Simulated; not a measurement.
# CuSn: what a guessed cell relaxes into, part 2 of 4

The task: take a trial cell of CuSn to zero force and stress.

DFT PBE, scalar-relativistic, plane waves, PAW. Earlier steps stand in the parts before.

## Step 4: Coarse relaxation, continued

The end of the coarse run is made exact in the group found at a tolerance of 0.06 Å and reduced to its primitive cell.

Input file input.yaml:

```yaml
crystal:
  lattice:
    - [2.1356155872, -2.450277459, 0.0]
    - [2.1356155872, 2.450277459, 0.0]
    - [0.0, 0.0, 3.6679762773]
  atoms:
    - { symbol: Cu, position: [0.0, 0.0, 0.0] }
    - { symbol: Sn, position: [0.5, 0.5, 0.5] }
basis:
  ecutwfc: 420
kpoints:
  mp_grid: { grid: [6, 6, 6] }
hamiltonian:
  xc: pbe
scf:
  occupations: { method: gaussian, width: 0.1 }
  lower_state_search: "off"
output:
  forces: true
  stress: true
  eigenvalues: true
relax:
  adjacent_minimum: "off"
  f_tol: 0.04
  max_steps: 70
  cell: { stress_tol: 0.4 }
```

Run with:

```console
$ dft run input.yaml --threads 1 --pin off --max-ram 2560MiB --backend cpu --events-out ev --progress --plain --runs-dir out
```

Output:

```text
Warning: RAYON_NUM_THREADS=1 ignored (pool sized by the plan → 1); use --threads N
Engine: dft, x86_64-unknown-linux-gnu
Pseudopotentials: kind: paw
Pseudopotential: Cu, paw, valence charge 19, recommended cutoff 420 eV (normal), Cu.paw
Pseudopotential: Sn, paw, valence charge 14, recommended cutoff 420 eV (normal), Sn.paw
Functional definition: PBE
  parameter kappa = 0.804
  parameter beta = 0.06672455060314922
  exchange = pbe_x(kappa = kappa, mu = beta*pi^2/3)
  correlation = pbe_c(beta = beta)
Crystal: 2 atoms, lattice volume = 38.388 Å³
Basis set: ecut = 420 eV, 763 PW (Γ), exchange–correlation on 48×48×50 points (8 copies of the dense FFT grid, shifted against one another)
Bands: 21, of which v1, the nominal top of the filled ones, is band 17 counted from 1 (16 counted from 0)
Symmetry: 8 space group operations
Space group: Cmmm (ITA 65), of the structure as read, at distance tolerance 3.4e-5 Å
k-points: 52 of 216
Non-local potential: Cu, projectors of the file, l = 0: 3, l = 1: 2, l = 2: 3, l = 3: 1
Non-local potential: Sn, projectors of the file, l = 0: 2, l = 1: 2, l = 2: 2, l = 3: 2
PAW form: soft (Blöchl's): semilocal exchange-correlation on the pseudo side does not see the compensation charge
PAW one-centre angular grid: Cu, 590 points (default); XC on 64 Gauss nodes
PAW one-centre angular grid: Sn, 590 points (default); XC on 64 Gauss nodes
Initial density: superposition of atomic densities (neutral atoms: chi_scale 0, normalization atom), corrected by the library's trained network
Initial wavefunctions: pseudopotential atomic-orbital guess
Functional: x = pbe(κ = 0.804, μ = 0.2195149727645171), c = pbe(β = 0.06672455060314922)
SCF iter   1: F=—  HF=-12648.995125 eV  |F-HF|=—  |Δ(HF+E_count)|=         —  Δρ=3.08e-3  dr2=2.16e-3  ethr=1.77e-3  ⟨swp⟩=5.4  Hψ=4483  notcnv=0
preconditioner: auto → none  [insulator: Δε(μ)=0.121 eV  Ē_g=15.890 eV  σ=0.100 eV  W_gap=0.52  n_scr=16 (ndim 8)  ℏωp=30.0 eV  f_vac=0.000  D(μ)=0.75/eV (n_scr^D=2)  ε∞_Penn≈4.6]
SCF iter   2: F=—  HF=-12648.993846 eV  |F-HF|=—  |Δ(HF+E_count)|=   1.28e-3  Δρ=7.05e-4  dr2=1.11e-4  ethr=6.54e-6  ⟨swp⟩=2.0  Hψ=1884  notcnv=0
SCF iter   3: F=—  HF=-12648.993824 eV  |F-HF|=—  |Δ(HF+E_count)|=   2.19e-5  Δρ=4.25e-4  dr2=3.78e-5  ethr=3.35e-7  ⟨swp⟩=2.2  Hψ=1750  notcnv=0
SCF iter   4: F=—  HF=-12648.993821 eV  |F-HF|=—  |Δ(HF+E_count)|=   3.26e-6  Δρ=3.31e-5  dr2=1.69e-7  ethr=1.15e-7  ⟨swp⟩=2.3  Hψ=1366  notcnv=0
iter 5 did not close the SCF: its close was put off for the readings that it lacked (scf_convergence_deferred on its scf_iter line)
SCF iter   5: F=-12648.993821 eV  HF=-12648.993821 eV  |F-HF|=6.55e-11  |Δ(HF+E_count)|=   1.29e-7  Δρ=3.91e-6  dr2=4.31e-9  ethr=5.13e-10  ⟨swp⟩=2.1  Hψ=1526  notcnv=0
SCF iter   6: F=-12648.993821 eV  HF=-12648.993821 eV  |F-HF|=3.27e-11  |Δ(HF+E_count)|=   1.05e-9  Δρ=7.19e-7  dr2=1.39e-10  ethr=1.31e-11  ⟨swp⟩=3.4  Hψ=3944  notcnv=0
SCF 1 converged in 6 iterations: F = -12648.993821 eV  dr2 = 1.39e-10
relax step   1: F+E_penalty+E_count = -12648.99382068 eV  Δ(F+E_penalty+E_count) = +0.000e0 eV  max|allowed force component| = 6.114e-30 eV/Å  Δτ_max = 0.0000 Å  P = +0.379 GPa  Ω = 38.388 Å³  (6 SCF iters, dr2 threshold 1.00e-7 eV, accepted)
Crystal: 2 atoms, lattice volume = 38.693 Å³
Basis set: ecut = 420 eV, 771 PW (Γ), exchange–correlation on 48×48×50 points (8 copies of the dense FFT grid, shifted against one another)
Initial density: handed on by an earlier stage of this run
Initial wavefunctions: those handed on with the density
iter 1 solved again at ethr=2.42e-6 eV; its pass at ethr=3.10e-3 eV (dr2=8.00e-4 eV) is discarded
SCF iter   1: F=—  HF=-12648.996278 eV  |F-HF|=—  |Δ(HF+E_count)|=         —  Δρ=1.66e-3  dr2=8.09e-4  ethr=2.42e-6  ⟨swp⟩=2.2  Hψ=6172  notcnv=0
preconditioner: auto → none  [insulator: Δε(μ)=0.187 eV  Ē_g=15.839 eV  σ=0.100 eV  W_gap=0.58  n_scr=16 (ndim 8)  ℏωp=29.8 eV  f_vac=0.000  D(μ)=0.67/eV (n_scr^D=2)  ε∞_Penn≈4.6]
SCF iter   2: F=—  HF=-12648.996158 eV  |F-HF|=—  |Δ(HF+E_count)|=   1.20e-4  Δρ=3.09e-4  dr2=2.37e-5  ethr=2.42e-6  ⟨swp⟩=2.0  Hψ=1341  notcnv=0
SCF iter   3: F=—  HF=-12648.996149 eV  |F-HF|=—  |Δ(HF+E_count)|=   9.12e-6  Δρ=1.66e-4  dr2=8.69e-6  ethr=7.19e-8  ⟨swp⟩=2.0  Hψ=1729  notcnv=0
iter 4 did not close the SCF: its close was put off for the readings that it lacked (scf_convergence_deferred on its scf_iter line)
SCF iter   4: F=-12648.996149 eV  HF=-12648.996148 eV  |F-HF|=8.62e-8  |Δ(HF+E_count)|=   1.18e-7  Δρ=2.64e-5  dr2=1.20e-7  ethr=2.63e-8  ⟨swp⟩=2.0  Hψ=1283  notcnv=0
iter 5 did not close the SCF: its close was put off for the readings that it lacked (scf_convergence_deferred on its scf_iter line)
SCF iter   5: F=-12648.996149 eV  HF=-12648.996149 eV  |F-HF|=4.13e-9  |Δ(HF+E_count)|=   1.14e-7  Δρ=4.62e-6  dr2=5.41e-9  ethr=3.65e-10  ⟨swp⟩=2.1  Hψ=1524  notcnv=0
SCF iter   6: F=-12648.996149 eV  HF=-12648.996149 eV  |F-HF|=6.55e-11  |Δ(HF+E_count)|=   1.03e-9  Δρ=6.40e-7  dr2=8.56e-11  ethr=1.64e-11  ⟨swp⟩=1.8  Hψ=3463  notcnv=0
SCF 2 converged in 6 iterations: F = -12648.996149 eV  dr2 = 8.56e-11
relax step   2: F+E_penalty+E_count = -12648.99614859 eV  Δ(F+E_penalty+E_count) = -2.328e-3 eV  max|allowed force component| = 6.311e-30 eV/Å  Δτ_max = 0.0000 Å  P = -0.157 GPa  Ω = 38.693 Å³  energy of the carried Pulay correction = -1.266e-4 eV  (6 SCF iters, dr2 threshold 2.00e-7 eV, accepted)
Crystal: 2 atoms, lattice volume = 39.243 Å³
Basis set: ecut = 420 eV, 781 PW (Γ), exchange–correlation on 48×48×50 points (8 copies of the dense FFT grid, shifted against one another)
iter 1 solved again at ethr=8.42e-6 eV; its pass at ethr=3.10e-3 eV (dr2=2.78e-3 eV) is discarded
SCF iter   1: F=—  HF=-12648.987305 eV  |F-HF|=—  |Δ(HF+E_count)|=         —  Δρ=2.87e-3  dr2=2.76e-3  ethr=8.42e-6  ⟨swp⟩=2.0  Hψ=7744  notcnv=0
preconditioner: auto → none  [insulator: Δε(μ)=0.219 eV  Ē_g=15.759 eV  σ=0.100 eV  W_gap=0.57  n_scr=16 (ndim 8)  ℏωp=29.6 eV  f_vac=0.000  D(μ)=0.38/eV (n_scr^D=0)  ε∞_Penn≈4.5]
SCF iter   2: F=—  HF=-12648.987165 eV  |F-HF|=—  |Δ(HF+E_count)|=   1.40e-4  Δρ=1.12e-3  dr2=3.78e-4  ethr=8.37e-6  ⟨swp⟩=1.3  Hψ=1109  notcnv=0
SCF iter   3: F=—  HF=-12648.987242 eV  |F-HF|=—  |Δ(HF+E_count)|=   7.68e-5  Δρ=2.57e-4  dr2=1.41e-5  ethr=1.15e-6  ⟨swp⟩=2.0  Hψ=1438  notcnv=0
SCF iter   4: F=—  HF=-12648.987253 eV  |F-HF|=—  |Δ(HF+E_count)|=   1.12e-5  Δρ=1.36e-4  dr2=4.28e-6  ethr=4.27e-8  ⟨swp⟩=2.0  Hψ=1846  notcnv=0
iter 5 did not close the SCF: its close was put off for the readings that it lacked (scf_convergence_deferred on its scf_iter line)
SCF iter   5: F=-12648.987253 eV  HF=-12648.987253 eV  |F-HF|=1.34e-7  |Δ(HF+E_count)|=   1.58e-7  Δρ=2.15e-5  dr2=1.14e-7  ethr=1.30e-8  ⟨swp⟩=2.1  Hψ=1440  notcnv=0
SCF iter   6: F=-12648.987253 eV  HF=-12648.987253 eV  |F-HF|=3.57e-8  |Δ(HF+E_count)|=   2.00e-8  Δρ=1.07e-5  dr2=2.96e-8  ethr=3.45e-10  ⟨swp⟩=3.6  Hψ=4875  notcnv=0
SCF 3 converged in 6 iterations: F = -12648.987253 eV  dr2 = 2.96e-8
relax step   3: F+E_penalty+E_count = -12648.98725298 eV  Δ(F+E_penalty+E_count) = +8.896e-3 eV  max|allowed force component| = 6.311e-30 eV/Å  Δτ_max = 0.0000 Å  P = -0.867 GPa  Ω = 39.243 Å³  energy of the carried Pulay correction = -3.699e-4 eV  (6 SCF iters, dr2 threshold 2.00e-7 eV, rejected (line search))
Crystal: 2 atoms, lattice volume = 38.493 Å³
Basis set: ecut = 420 eV, 749 PW (Γ), exchange–correlation on 48×48×50 points (8 copies of the dense FFT grid, shifted against one another)
iter 1 solved again at ethr=1.61e-5 eV; its pass at ethr=3.10e-3 eV (dr2=5.31e-3 eV) is discarded
SCF iter   1: F=—  HF=-12649.002171 eV  |F-HF|=—  |Δ(HF+E_count)|=         —  Δρ=3.98e-3  dr2=5.28e-3  ethr=1.61e-5  ⟨swp⟩=2.0  Hψ=6684  notcnv=0
preconditioner: auto → Kerker (q_TF=auto, 2.659 Å⁻¹)  [metal: Δε(μ)=0.090 eV  Ē_g=15.841 eV  σ=0.100 eV  W_gap=0.44  n_scr=16 (ndim 8)  ℏωp=29.9 eV  f_vac=0.000  D(μ)=0.24/eV (n_scr^D=0)]
SCF iter   2: F=—  HF=-12649.001554 eV  |F-HF|=—  |Δ(HF+E_count)|=   6.17e-4  Δρ=1.33e-3  dr2=7.96e-4  ethr=1.60e-5  ⟨swp⟩=2.0  Hψ=1258  notcnv=0
preconditioner: auto → none  [insulator: Δε(μ)=0.103 eV  Ē_g=15.856 eV  σ=0.100 eV  W_gap=0.50  n_scr=16 (ndim 8)  ℏωp=29.9 eV  f_vac=0.000  D(μ)=0.24/eV (n_scr^D=0)  ε∞_Penn≈4.6]
SCF iter   3: F=—  HF=-12649.001446 eV  |F-HF|=—  |Δ(HF+E_count)|=   1.08e-4  Δρ=6.88e-4  dr2=1.51e-4  ethr=2.41e-6  ⟨swp⟩=2.0  Hψ=1417  notcnv=0
SCF iter   4: F=—  HF=-12649.001438 eV  |F-HF|=—  |Δ(HF+E_count)|=   7.83e-6  Δρ=1.35e-4  dr2=3.04e-6  ethr=4.59e-7  ⟨swp⟩=2.0  Hψ=1354  notcnv=0
SCF iter   5: F=—  HF=-12649.001449 eV  |F-HF|=—  |Δ(HF+E_count)|=   1.09e-5  Δρ=1.48e-5  dr2=9.53e-8  ethr=9.21e-9  ⟨swp⟩=2.0  Hψ=1932  notcnv=0
SCF iter   6: F=—  HF=-12649.001449 eV  |F-HF|=—  |Δ(HF+E_count)|=   4.98e-8  Δρ=3.05e-6  dr2=4.13e-9  ethr=2.89e-10  ⟨swp⟩=2.0  Hψ=1704  notcnv=0
SCF iter   7: F=-12649.001449 eV  HF=-12649.001449 eV  |F-HF|=2.55e-11  |Δ(HF+E_count)|=   1.15e-9  Δρ=5.74e-7  dr2=9.07e-11  ethr=3.88e-12  ⟨swp⟩=5.0  Hψ=4166  notcnv=0
SCF 4 converged in 7 iterations: F = -12649.001449 eV  dr2 = 9.07e-11
relax step   4: F+E_penalty+E_count = -12649.00144882 eV  Δ(F+E_penalty+E_count) = -5.300e-3 eV  max|allowed force component| = 6.311e-30 eV/Å  Δτ_max = 0.0000 Å  P = +0.252 GPa  Ω = 38.493 Å³  energy of the carried Pulay correction = -5.454e-5 eV  (7 SCF iters, accepted)
Crystal: 2 atoms, lattice volume = 38.823 Å³
Basis set: ecut = 420 eV, 761 PW (Γ), exchange–correlation on 48×48×50 points (8 copies of the dense FFT grid, shifted against one another)
iter 1 solved again at ethr=2.72e-6 eV; its pass at ethr=3.10e-3 eV (dr2=8.96e-4 eV) is discarded
SCF iter   1: F=—  HF=-12649.000791 eV  |F-HF|=—  |Δ(HF+E_count)|=         —  Δρ=1.62e-3  dr2=9.26e-4  ethr=2.72e-6  ⟨swp⟩=2.0  Hψ=6638  notcnv=0
preconditioner: auto → none  [insulator: Δε(μ)=0.167 eV  Ē_g=15.819 eV  σ=0.100 eV  W_gap=0.60  n_scr=16 (ndim 8)  ℏωp=29.8 eV  f_vac=0.000  D(μ)=0.22/eV (n_scr^D=0)  ε∞_Penn≈4.5]
SCF iter   2: F=—  HF=-12649.000656 eV  |F-HF|=—  |Δ(HF+E_count)|=   1.35e-4  Δρ=3.32e-4  dr2=4.47e-5  ethr=2.72e-6  ⟨swp⟩=2.0  Hψ=1305  notcnv=0
SCF iter   3: F=—  HF=-12649.000653 eV  |F-HF|=—  |Δ(HF+E_count)|=   3.21e-6  Δρ=1.56e-4  dr2=7.89e-6  ethr=1.36e-7  ⟨swp⟩=2.0  Hψ=1461  notcnv=0
SCF iter   4: F=—  HF=-12649.000653 eV  |F-HF|=—  |Δ(HF+E_count)|=   7.47e-8  Δρ=3.58e-5  dr2=2.30e-7  ethr=2.39e-8  ⟨swp⟩=2.0  Hψ=1344  notcnv=0
iter 5 did not close the SCF: its close was put off for the readings that it lacked (scf_convergence_deferred on its scf_iter line)
SCF iter   5: F=-12649.000653 eV  HF=-12649.000653 eV  |F-HF|=2.69e-9  |Δ(HF+E_count)|=   1.76e-7  Δρ=4.63e-6  dr2=4.67e-9  ethr=6.98e-10  ⟨swp⟩=2.4  Hψ=1700  notcnv=0
SCF iter   6: F=-12649.000653 eV  HF=-12649.000653 eV  |F-HF|=1.46e-11  |Δ(HF+E_count)|=  4.11e-10  Δρ=5.08e-7  dr2=4.64e-11  ethr=1.41e-11  ⟨swp⟩=2.0  Hψ=3730  notcnv=0
SCF 5 converged in 6 iterations: F = -12649.000653 eV  dr2 = 4.64e-11
relax step   5: F+E_penalty+E_count = -12649.00065301 eV  Δ(F+E_penalty+E_count) = +7.958e-4 eV  max|allowed force component| = 5.877e-29 eV/Å  Δτ_max = 0.0000 Å  P = -0.265 GPa  Ω = 38.823 Å³  energy of the carried Pulay correction = -1.894e-4 eV  (6 SCF iters, dr2 threshold 2.00e-7 eV, rejected (line search))
Crystal: 2 atoms, lattice volume = 38.638 Å³
Basis set: ecut = 420 eV, 757 PW (Γ), exchange–correlation on 48×48×50 points (8 copies of the dense FFT grid, shifted against one another)
iter 1 solved again at ethr=1.09e-6 eV; its pass at ethr=3.10e-3 eV (dr2=3.59e-4 eV) is discarded
SCF iter   1: F=—  HF=-12649.001835 eV  |F-HF|=—  |Δ(HF+E_count)|=         —  Δρ=9.57e-4  dr2=3.09e-4  ethr=1.09e-6  ⟨swp⟩=2.4  Hψ=6481  notcnv=0
preconditioner: auto → none  [insulator: Δε(μ)=0.158 eV  Ē_g=15.835 eV  σ=0.100 eV  W_gap=0.54  n_scr=16 (ndim 8)  ℏωp=29.9 eV  f_vac=0.000  D(μ)=0.24/eV (n_scr^D=0)  ε∞_Penn≈4.6]
SCF iter   2: F=—  HF=-12649.001790 eV  |F-HF|=—  |Δ(HF+E_count)|=   4.51e-5  Δρ=1.89e-4  dr2=1.39e-5  ethr=9.37e-7  ⟨swp⟩=2.0  Hψ=1303  notcnv=0
SCF iter   3: F=—  HF=-12649.001798 eV  |F-HF|=—  |Δ(HF+E_count)|=   8.20e-6  Δρ=9.38e-5  dr2=2.84e-6  ethr=4.20e-8  ⟨swp⟩=2.0  Hψ=1457  notcnv=0
SCF iter   4: F=—  HF=-12649.001795 eV  |F-HF|=—  |Δ(HF+E_count)|=   3.04e-6  Δρ=2.03e-5  dr2=7.21e-8  ethr=8.61e-9  ⟨swp⟩=2.0  Hψ=1330  notcnv=0
SCF iter   5: F=—  HF=-12649.001795 eV  |F-HF|=—  |Δ(HF+E_count)|=   5.55e-8  Δρ=2.74e-6  dr2=1.67e-9  ethr=2.19e-10  ⟨swp⟩=2.3  Hψ=1595  notcnv=0
SCF iter   6: F=-12649.001795 eV  HF=-12649.001795 eV  |F-HF|=5.46e-12  |Δ(HF+E_count)|=  4.00e-11  Δρ=2.90e-7  dr2=1.45e-11  ethr=3.88e-12  ⟨swp⟩=4.4  Hψ=3908  notcnv=0
SCF 6 converged in 6 iterations: F = -12649.001795 eV  dr2 = 1.45e-11
relax step   6: F+E_penalty+E_count = -12649.00179481 eV  Δ(F+E_penalty+E_count) = -3.460e-4 eV  max|allowed force component| = 2.603e-29 eV/Å  Δτ_max = 0.0000 Å  P = +0.025 GPa  Ω = 38.638 Å³  energy of the carried Pulay correction = -1.128e-4 eV  (6 SCF iters, accepted)
Basis set: ecut = 420 eV, 757 PW (Γ), exchange–correlation on 48×48×48 points (8 copies of the dense FFT grid, shifted against one another)
Initial wavefunctions: pseudopotential atomic-orbital guess (no wavefunctions were taken with the density)
iter 1 solved again at ethr=9.39e-9 eV; its pass at ethr=3.10e-3 eV (dr2=3.10e-6 eV) is discarded
SCF iter   1: F=—  HF=-12649.001540 eV  |F-HF|=—  |Δ(HF+E_count)|=         —  Δρ=4.79e-4  dr2=1.99e-6  ethr=9.39e-9  ⟨swp⟩=4.0  Hψ=8004  notcnv=0
preconditioner: auto → none  [insulator: Δε(μ)=0.155 eV  Ē_g=15.840 eV  σ=0.100 eV  W_gap=0.53  n_scr=16 (ndim 8)  ℏωp=29.9 eV  f_vac=0.000  D(μ)=0.24/eV (n_scr^D=0)  ε∞_Penn≈4.6]
SCF iter   2: F=—  HF=-12649.001805 eV  |F-HF|=—  |Δ(HF+E_count)|=   2.65e-4  Δρ=2.39e-4  dr2=5.10e-7  ethr=6.03e-9  ⟨swp⟩=1.0  Hψ=1092  notcnv=0
SCF iter   3: F=—  HF=-12649.001896 eV  |F-HF|=—  |Δ(HF+E_count)|=   9.16e-5  Δρ=1.29e-5  dr2=3.24e-8  ethr=1.54e-9  ⟨swp⟩=2.0  Hψ=1373  notcnv=0
iter 4 did not close the SCF: its close was put off for the readings that it lacked (scf_convergence_deferred on its scf_iter line)
SCF iter   4: F=-12649.001896 eV  HF=-12649.001896 eV  |F-HF|=2.69e-9  |Δ(HF+E_count)|=   1.13e-8  Δρ=1.72e-6  dr2=2.61e-10  ethr=9.80e-11  ⟨swp⟩=2.0  Hψ=1380  notcnv=0
iter 5 did not close the SCF: its close was put off for the readings that it lacked (scf_convergence_deferred on its scf_iter line)
SCF iter   5: F=-12649.001896 eV  HF=-12649.001896 eV  |F-HF|=1.16e-10  |Δ(HF+E_count)|=   2.60e-9  Δρ=3.63e-7  dr2=1.34e-11  ethr=1.00e-12  ⟨swp⟩=2.4  Hψ=1650  notcnv=0
SCF iter   6: F=-12649.001896 eV  HF=-12649.001896 eV  |F-HF|=3.64e-12  |Δ(HF+E_count)|=  1.22e-10  Δρ=8.01e-8  dr2=2.15e-12  ethr=1.00e-12  ⟨swp⟩=2.1  Hψ=3162  notcnv=0
SCF 7 converged in 6 iterations: F = -12649.001896 eV  dr2 = 2.15e-12
relax step   7: F+E_penalty+E_count = -12649.00189625 eV  Δ(F+E_penalty+E_count) = -1.014e-4 eV  max|allowed force component| = 2.603e-29 eV/Å  Δτ_max = 0.0000 Å  P = +0.021 GPa  Ω = 38.638 Å³  stress off target by 1.05e-1 GPa  SCF on the basis re-selected at this cell (its energy is not comparable with the rows above)  (6 SCF iters)
basis re-selected at this cell: Δ(F+E_penalty+E_count) = -1.014e-4 eV, ΔP = -0.004 GPa vs the last step (what re-selecting the basis moved, of the pressure what is left beyond the Pulay correction that the steps carried, after the strain that the cell walked since its last selection, with what the two solves' SCF thresholds leave and, on support functions, any second-order correction that the steps lacked; it is no measure of the basis error at this ecutwfc). The dense FFT grid was sized anew with the basis: this SCF ran on 24×24×24 points, the steps before it on 24×24×25, so part of this shift can come from that change (see relax.cell in the input reference). This SCF's stress stands 1.05e-1 GPa from its target on what of the cell is left free (relax.cell.stress_tol is 4.00e-1 GPa) and its largest allowed force component is 2.60e-29 eV/Å (relax.f_tol is 4.00e-2 eV/Å): within both
SCF converged after 6 iterations
Free energy (F): -12649.001896 eV
Harris-Foulkes:  -12649.001896 eV  (|F-HF|=3.64e-12)
Internal energy: -12649.000696 eV  (E = F + TS)
E sigma→0 (E₀):  -12649.001296 eV
Entropy (-TS):   -0.001200 eV (-0.600 meV/atom)
Fermi energy:    13.012300 eV
--- Per-component energies (eV) ---
  E_band       = -486.189002
  E_kinetic    = 486.302141
  E_local      = -5600.144805  (includes V_loc(G=0)·N_el)
  E_nonlocal   = 363.575117
  E_hartree    = 2645.578279
  E_xc         = -471.210981
  E_vxc        = -210.296189  (∫ρ·V_xc dr)
  E_paw        = -5804.322154  (= ΣΔE_a)
  E_vpaw       = -816.782239  (= ΣTr[D̂ρ^β])
  E_aug_tail   = 0.000284  (compensation charges beyond the density's cutoff)
  E_ewald      = -4268.778576
  E_smearing   = -0.001200  (= −TS)
  E_closure    = -0.000000  (closes the sum)
  Σ components = -12649.001896   (vs F -12649.001896, Δ=0.00e0)
--- Forces (eV/Å), atoms counted from 1 ---
  atom   1  Cu     0.00000000     0.00000000     0.00000000
  atom   2  Sn    -0.00000000    -0.00000000     0.00000000
  max |Σ_I F_I| component: 4.89e-29 eV/Å
--- Stress (GPa, compression-positive) ---
       -0.091210      -0.000000       0.000000
       -0.000000       0.048395      -0.000000
        0.000000      -0.000000       0.105110
  P = ⅓ Tr σ = 0.0208 GPa (0.208 kbar)
--- Band table (eV; the first three rows and the last of 52) ---
  k-point 0: bands = ["-99.7403", "-57.1494", "-57.1407", "-57.0919", "-8.6220", "-8.5757", "-8.4488", "-8.4391", "-8.4351", "1.9660", "9.6535", "9.6979", "10.1491", "10.2612", "10.2615", "13.7880", "15.2877", "16.1725", "16.8295", "19.8946", "20.3077"]
  k-point 1: bands = ["-99.7403", "-57.1494", "-57.1408", "-57.0919", "-8.6206", "-8.5552", "-8.4550", "-8.4453", "-8.4330", "2.2932", "9.4755", "9.7090", "10.0437", "10.2047", "10.2600", "11.6315", "15.8030", "16.5937", "18.8582", "20.4939", "21.0541"]
  k-point 2: bands = ["-99.7404", "-57.1494", "-57.1412", "-57.0919", "-8.6177", "-8.5157", "-8.4674", "-8.4577", "-8.4274", "3.2228", "7.8973", "9.7315", "9.8597", "10.0992", "10.2567", "10.4554", "17.1602", "17.7261", "19.9893", "21.0375", "22.4804"]
  k-point 51: bands = ["-99.7402", "-57.1509", "-57.1411", "-57.0938", "-8.5589", "-8.5443", "-8.5165", "-8.3778", "-8.3582", "8.7593", "8.8979", "8.9481", "9.3096", "10.3883", "10.4883", "13.0207", "13.4992", "14.0409", "14.0517", "15.0187", "15.3426"]
--- Relaxed structure (6 steps of the walk, 4 accepted, 1 SCFs on fresh bases) ---
  F+E_penalty+E_count = -12649.00189625 eV   max|allowed force component| = 2.603e-29 eV/Å   (the final SCF, on the basis selected at the relaxed cell)
  cell:  # Å, volume = 38.6376 Å³
    - [2.191227112528648, -2.479554837914397, 0.0]
    - [2.191227112528648, 2.479554837914397, 0.0]
    - [0.0, 0.0, 3.5556474826997344]
  atoms:
    - { symbol: Cu, position: [0.0, 0.0, 0.0] }
    - { symbol: Sn, position: [0.49999999999999994, 0.49999999999999994, 0.5] }
```

Run time: 12 s. Hardware: 1 thread of Intel Xeon Platinum 8488C (Sapphire Rapids), shared host; peak memory 0.42 GiB.

Step by step:

| step | energy from step 1 (eV/cell) | largest force component (eV/Å) | pressure (GPa) | volume (Å³) |
| --- | --- | --- | --- | --- |
| 1 | 0.0000 | 0.0000 | 0.38 | 38.39 |
| 2 | -0.0023 | 0.0000 | -0.16 | 38.69 |
| 3 | 0.0066 | 0.0000 | -0.87 | 39.24 |
| 4 | -0.0076 | 0.0000 | 0.25 | 38.49 |
| 5 | -0.0068 | 0.0000 | -0.27 | 38.82 |
| 6 | -0.0080 | 0.0000 | 0.03 | 38.64 |
| 7 | -0.0081 | 0.0000 | 0.02 | 38.64 |

Step 1 is the start. Step 7 repeats the geometry before it on a plane-wave basis chosen anew for that cell, so its energy need not be comparable with the rows above. Steps 3, 5 were tried and not accepted.

Lengths and angles in the start's conventional setting:

|  | before | after | change |
| --- | --- | --- | --- |
| a (Å) | 4.271 | 4.382 | +2.6 % |
| b (Å) | 4.901 | 4.959 | +1.2 % |
| c (Å) | 3.668 | 3.556 | -3.1 % |
| volume (Å³/atom) | 19.19 | 19.32 | +0.7 % |
| shortest distance (Å) | 2.815 | 2.822 | +0.2 % |
| space group (0.01 Å) | Cmmm | Cmmm | same |

Forces and stress were held to the start's 8 operations: a distortion of lower symmetry was not tested.

(Continued in part 3 of 4.)
